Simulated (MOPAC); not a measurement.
# PM6-D3H4X (COSMO dichloromethane) run of CH5BrO2Si (SMILES O[SiH2]C(O)Br), part 2 of 2

MOPAC 23.2.5. Earlier steps stand in the parts before.

**3. The doublet cation, same level**

Contents of calc.mop:

```
PM6-D3H4X 1SCF DOUBLET EPS=8.93 CHARGE=1 ENPART SUPER AUX(PRECISION=6) T=10M THREADS=1
job CH5BrO2Si

O     -1.480000 1    -1.024000 1     0.718200 1
Si    -0.501200 1    -0.700100 1    -0.574100 1
C      0.834400 1     0.533000 1    -0.191600 1
O      1.844700 1     0.230100 1     0.879900 1
Br     0.016100 1     2.231400 1     0.272300 1
H     -2.176500 1    -0.263400 1     0.886400 1
H      0.100800 1    -1.997100 1    -0.991800 1
H     -1.296100 1    -0.179600 1    -1.698300 1
H      1.464700 1     0.756200 1    -1.030300 1
H      1.276100 1     0.362300 1     1.732300 1
```

Launch:

```
$ mopac calc.mop
```

calc.out:

```text
MOPAC v23.2.5
PM6-D3H4X CALCULATION RESULTS

 *  PM6-D3H4   - CORRECT DISPERSION AND HYDROGEN BOND TERMS USING THE D3H4 METHOD
 *  DOUBLET    - SPIN STATE DEFINED AS A DOUBLET
 *
 *
 *
 *                 CHARGE ON SYSTEM = +1
 *
 *
 *
 *  EPS=8.93   - USE COSMO IMPLICIT SOLVATION MODEL
 *  1SCF       - DO 1 SCF AND THEN STOP
 *  THREADS=1  - MULTI-THREADING NOT USED
 *  AUX        - OUTPUT AUXILIARY INFORMATION
 *  ENPART     - ENERGY TO BE PARTITIONED INTO COMPONENTS
 *  SUPER      - PRINT SUPERDELOCALIZABILITIES
PM6-D3H4X 1SCF DOUBLET EPS=8.93 CHARGE=1 ENPART SUPER AUX(PRECISION=6) T=10M THREADS=1
 job CH5BrO2Si

   ATOM   CHEMICAL          X               Y               Z
  NUMBER   SYMBOL      (ANGSTROMS)     (ANGSTROMS)     (ANGSTROMS)

     1       O         -1.48000000  *  -1.02400000  *   0.71820000  *
     2      Si         -0.50120000  *  -0.70010000  *  -0.57410000  *
     3       C          0.83440000  *   0.53300000  *  -0.19160000  *
     4       O          1.84470000  *   0.23010000  *   0.87990000  *
     5      Br          0.01610000  *   2.23140000  *   0.27230000  *
     6       H         -2.17650000  *  -0.26340000  *   0.88640000  *
     7       H          0.10080000  *  -1.99710000  *  -0.99180000  *
     8       H         -1.29610000  *  -0.17960000  *  -1.69830000  *
     9       H          1.46470000  *   0.75620000  *  -1.03030000  *
    10       H          1.27610000  *   0.36230000  *   1.73230000  *

          CARTESIAN COORDINATES

    NO.       ATOM           X           Y           Z

     1         O         -1.4800     -1.0240      0.7182
     2        Si         -0.5012     -0.7001     -0.5741
     3         C          0.8344      0.5330     -0.1916
     4         O          1.8447      0.2301      0.8799
     5        Br          0.0161      2.2314      0.2723
     6         H         -2.1765     -0.2634      0.8864
     7         H          0.1008     -1.9971     -0.9918
     8         H         -1.2961     -0.1796     -1.6983
     9         H          1.4647      0.7562     -1.0303
    10         H          1.2761      0.3623      1.7323

           Empirical Formula: C H5 O2 Si Br  =    10 atoms

      MOLECULAR POINT GROUP   :   C1

 DOUBLET STATE CALCULATION

          UHF CALCULATION, NO. OF ALPHA ELECTRONS =   16
                           NO. OF BETA  ELECTRONS =   15

 -------------------------------------------------------------------------------
 PM6-D3H4X 1SCF DOUBLET EPS=8.93 CHARGE=1 ENPART SUPER AUX(PRECISION=6) T=10M THREADS=1
 job CH5BrO2Si

     1SCF WAS SPECIFIED, SO BFGS WAS NOT USED
     SCF FIELD WAS ACHIEVED

                              PM6-D3H4X CALCULATION

          FINAL HEAT OF FORMATION =         64.24798 KCAL/MOL =     268.81356 KJ/MOL
          VAN DER WAALS AREA      =        135.10 SQUARE ANGSTROMS

          DIELECTRIC ENERGY       =         -2.43899 EV
          COSMO AREA              =        135.10 SQUARE ANGSTROMS
          COSMO VOLUME            =        131.03 CUBIC ANGSTROMS

          IONIZATION POTENTIAL    =         11.482169 EV
          ALPHA SOMO LUMO (EV)    =        -11.558 -2.312
          BETA  SOMO LUMO (EV)    =        -11.482 -4.753
          NO. OF ALPHA ELECTRONS  =         16
          NO. OF BETA  ELECTRONS  =         15
          MOLECULAR WEIGHT        =        157.0388         POINT GROUP:  C1

          MOLECULAR DIMENSIONS (Angstroms)

            Atom       Atom       Distance
            H     7   Br     5     4.41422
            H     9    H     6     4.22416
            H     8    H    10     4.01540

          SCF CALCULATIONS        =          2

          WALL-CLOCK TIME         =      0.047 SECONDS
          COMPUTATION TIME        =      0.044 SECONDS

   ATOM   CHEMICAL          X               Y               Z
  NUMBER   SYMBOL      (ANGSTROMS)     (ANGSTROMS)     (ANGSTROMS)

     1       O         -1.48000000  *  -1.02400000  *   0.71820000  *
     2      Si         -0.50120000  *  -0.70010000  *  -0.57410000  *
     3       C          0.83440000  *   0.53300000  *  -0.19160000  *
     4       O          1.84470000  *   0.23010000  *   0.87990000  *
     5      Br          0.01610000  *   2.23140000  *   0.27230000  *
     6       H         -2.17650000  *  -0.26340000  *   0.88640000  *
     7       H          0.10080000  *  -1.99710000  *  -0.99180000  *
     8       H         -1.29610000  *  -0.17960000  *  -1.69830000  *
     9       H          1.46470000  *   0.75620000  *  -1.03030000  *
    10       H          1.27610000  *   0.36230000  *   1.73230000  *

                             CARTESIAN COORDINATES

   1    O       -1.480000000    -1.024000000     0.718200000
   2   Si       -0.501200000    -0.700100000    -0.574100000
   3    C        0.834400000     0.533000000    -0.191600000
   4    O        1.844700000     0.230100000     0.879900000
   5   Br        0.016100000     2.231400000     0.272300000
   6    H       -2.176500000    -0.263400000     0.886400000
   7    H        0.100800000    -1.997100000    -0.991800000
   8    H       -1.296100000    -0.179600000    -1.698300000
   9    H        1.464700000     0.756200000    -1.030300000
  10    H        1.276100000     0.362300000     1.732300000

           Empirical Formula: C H5 O2 Si Br  =    10 atoms

      MOLECULAR POINT GROUP   :   C1

          ALPHA EIGENVALUES
 -35.62570 -30.11730 -28.22991 -25.90322 -20.59596 -19.50987 -18.62532 -18.28876
 -16.70448 -15.33505 -14.14151 -14.06821 -13.17684 -12.61330 -12.07839 -11.55759
  -2.31212  -1.55944  -0.75427  -0.17015   0.31329   0.63591   0.76651   1.40663
   2.25173   2.69296   3.74464   3.86256   4.12375   4.53045 110.17333 110.25505
 110.41760 110.67280 110.68573

           BETA EIGENVALUES
 -32.30135 -30.10984 -27.59627 -25.32473 -19.88763 -19.05416 -17.86840 -17.11915
 -14.95789 -14.86678 -14.07076 -13.38508 -12.44223 -12.12289 -11.48217  -4.75303
  -2.00648  -0.95231  -0.64509  -0.12275   0.41063   0.68108   0.78303   1.45779
   2.64001   2.72807   3.77399   3.89472   4.14351   4.53658 110.47584 110.50985
 110.75324 110.82171 110.85277

           SUPERDELOCALIZABILITIES

 Mulliken electronegativity:       11.817987
 Parr & Pople absolute hardness:    0.260401
 Schuurmann MO shift alpha:       -11.817987

 Ehomo:                           -12.078388
 Elumo:                           -11.557586

  a   n        Dn(r)        De(r)   q(r) - Z(r)

  O   1    -0.259628    -2.049251    -6.564221
 Si   2    -3.626978    -1.456962    -2.771462
  C   3    -1.429665    -0.352335    -0.433810
  O   4    -0.709235    -1.888206    -3.460711
 Br   5    -1.824497    -9.167363   -14.305340

 Total:    -7.850003   -14.914117

  a   n        piS(r)

  O   1    -0.135369
 Si   2    -0.283162
  C   3    -0.251049
  O   4    -0.096417
 Br   5    -0.704809

 Total:    -1.470806

  a   n       homo-1         homo         lumo       lumo+1

  O   1     1.654522     2.354485     2.122190     0.031476
 Si   2     5.662093     8.212602    32.398539     5.708881
  C   3     1.654934     2.307335    11.103448     4.774608
  O   4     1.471918    14.165958     4.379470    46.571415
 Br   5    85.429475    66.087695    19.879475    46.878216

              NET ATOMIC CHARGES AND DIPOLE CONTRIBUTIONS

  ATOM NO.   TYPE          CHARGE      No. of ELECS.   s-Pop       p-Pop       d-Pop
    1          O          -0.606101        6.6061     1.71192     4.89419
    2         Si           0.612810        3.3872     1.11053     1.43098     0.84568
    3          C          -0.271406        4.2714     1.19559     3.07581
    4          O           0.151461        5.8485     1.89686     3.95168
    5         Br           0.069883        6.9301     1.98727     4.93366     0.00919
    6          H           0.413979        0.5860     0.58602
    7          H           0.009820        0.9902     0.99018
    8          H           0.012587        0.9874     0.98741
    9          H           0.261437        0.7386     0.73856
   10          H           0.345529        0.6545     0.65447
 DIPOLE           X         Y         Z       TOTAL
 POINT-CHG.     2.574    -2.555    -0.455     3.655
 HYBRID         0.285     1.664     1.532     2.279
 SUM            2.859    -0.891     1.077     3.183

          ATOMIC ORBITAL ELECTRON POPULATIONS

     Atom    s        px        py        pz      x^2-y^2     xz        z^2       yz        xy
    1  O   1.71192   1.57628   1.59143   1.72648
    2 Si   1.11053   0.45263   0.57266   0.40569   0.09158   0.23387   0.17994   0.14871   0.19158
    3  C   1.19559   1.06080   1.01988   0.99513
    4  O   1.89686   1.33943   1.29162   1.32062
    5 Br   1.98727   1.83850   1.17639   1.91877   0.00236   0.00069   0.00114   0.00187   0.00312
    6  H   0.58602
    7  H   0.99018
    8  H   0.98741
    9  H   0.73856
   10  H   0.65447

                    (SZ)    =    0.500000
                    (S**2)  =    0.777164

          ATOMIC ORBITAL SPIN POPULATIONS

    Atom   Total    s     px     py     pz   x^2-y^2  xz     z^2    yz     xy
         Atomic
    1  O  0.0006 -0.000  0.001  0.000 -0.001
    2 Si  0.0322 -0.002  0.007  0.006  0.002 -0.001 -0.001  0.003  0.001  0.017
    3  C  0.0108  0.009  0.015  0.039 -0.053
    4  O  0.8791  0.015  0.136  0.656  0.073
    5 Br  0.1120 -0.001 -0.025  0.151 -0.013 -0.000  0.000 -0.000 -0.000 -0.000
    6  H -0.0001 -0.000
    7  H  0.0036  0.004
    8  H  0.0113  0.011
    9  H  0.0155  0.015
   10  H -0.0651 -0.065

            For more detail of energy partitioning, add keyword 'LARGE'

                    Total contribution from hydrogen bonds:        -0.010 disp.:    1.453 Tot:     1.444 kcal/mol

***  SUMMARY OF ENERGY PARTITION  ***
 ---------------------------------------
     ONE-CENTER TERMS

 ELECTRON-NUCLEAR  (ONE-ELECTRON)        -1600.6565 EV
 ELECTRON-ELECTRON (TWO-ELECTRON)          635.9609 EV

 TOTAL OF ONE-CENTER TERMS                -964.6956 EV
 ---------------------------------------
     TWO-CENTER TERMS

 RESONANCE ENERGY                         -107.1031 EV
 EXCHANGE ENERGY                           -38.7837 EV

 EXCHANGE + RESONANCE ENERGY:             -145.8868 EV

 ELECTRON-ELECTRON REPULSION              1892.1567 EV
 ELECTRON-NUCLEAR ATTRACTION             -3982.2646 EV
 NUCLEAR-NUCLEAR REPULSION                2135.0338 EV

 TOTAL ELECTROSTATIC INTERACTION            44.9260 EV

 GRAND TOTAL OF TWO-CENTER TERMS          -100.9608 EV
 ---------------------------------------
 ETOT (EONE + ETWO)                      -1065.6565 EV

 *                    *
 * JOB ENDED NORMALLY *
 *                    *

 TOTAL JOB TIME:             0.06 SECONDS

 == MOPAC DONE ==
```

It took 0.08 s on 1 thread of Arm Neoverse N1, shared host.

Atomic charges (e):

```tsv
atom	program's own
O1	-0.606
Si2	+0.613
C3	-0.271
O4	+0.151
Br5	+0.070
H6	+0.414
H7	+0.010
H8	+0.013
H9	+0.261
H10	+0.346
```

**4. Summary of results**

What follows sums up all 2 parts.

At PM6-D3H4X (COSMO dichloromethane):

```
                                          quantity            value
                  singlet CH5BrO2Si: dipole moment           2.80 D
                    singlet CH5BrO2Si: HOMO energy        -10.21 eV
                    singlet CH5BrO2Si: LUMO energy         -0.68 eV
                  singlet CH5BrO2Si: HOMO–LUMO gap          9.52 eV
              singlet CH5BrO2Si: heat of formation  -111.1 kcal/mol
        doublet cation: HOMO energy (over α and β)        -11.48 eV
        doublet cation: LUMO energy (over α and β)         -4.75 eV
                 doublet cation: heat of formation    64.2 kcal/mol
                              doublet cation: ⟨S²⟩            0.777
vertical ionisation energy (to the doublet cation)         7.604 eV
```

The vertical ionisation energy comes to 7.60 eV (175 kcal/mol). The continuum is in equilibrium with both charges, so this lies below a true vertical value in solution, where the slow polarisation stays frozen.
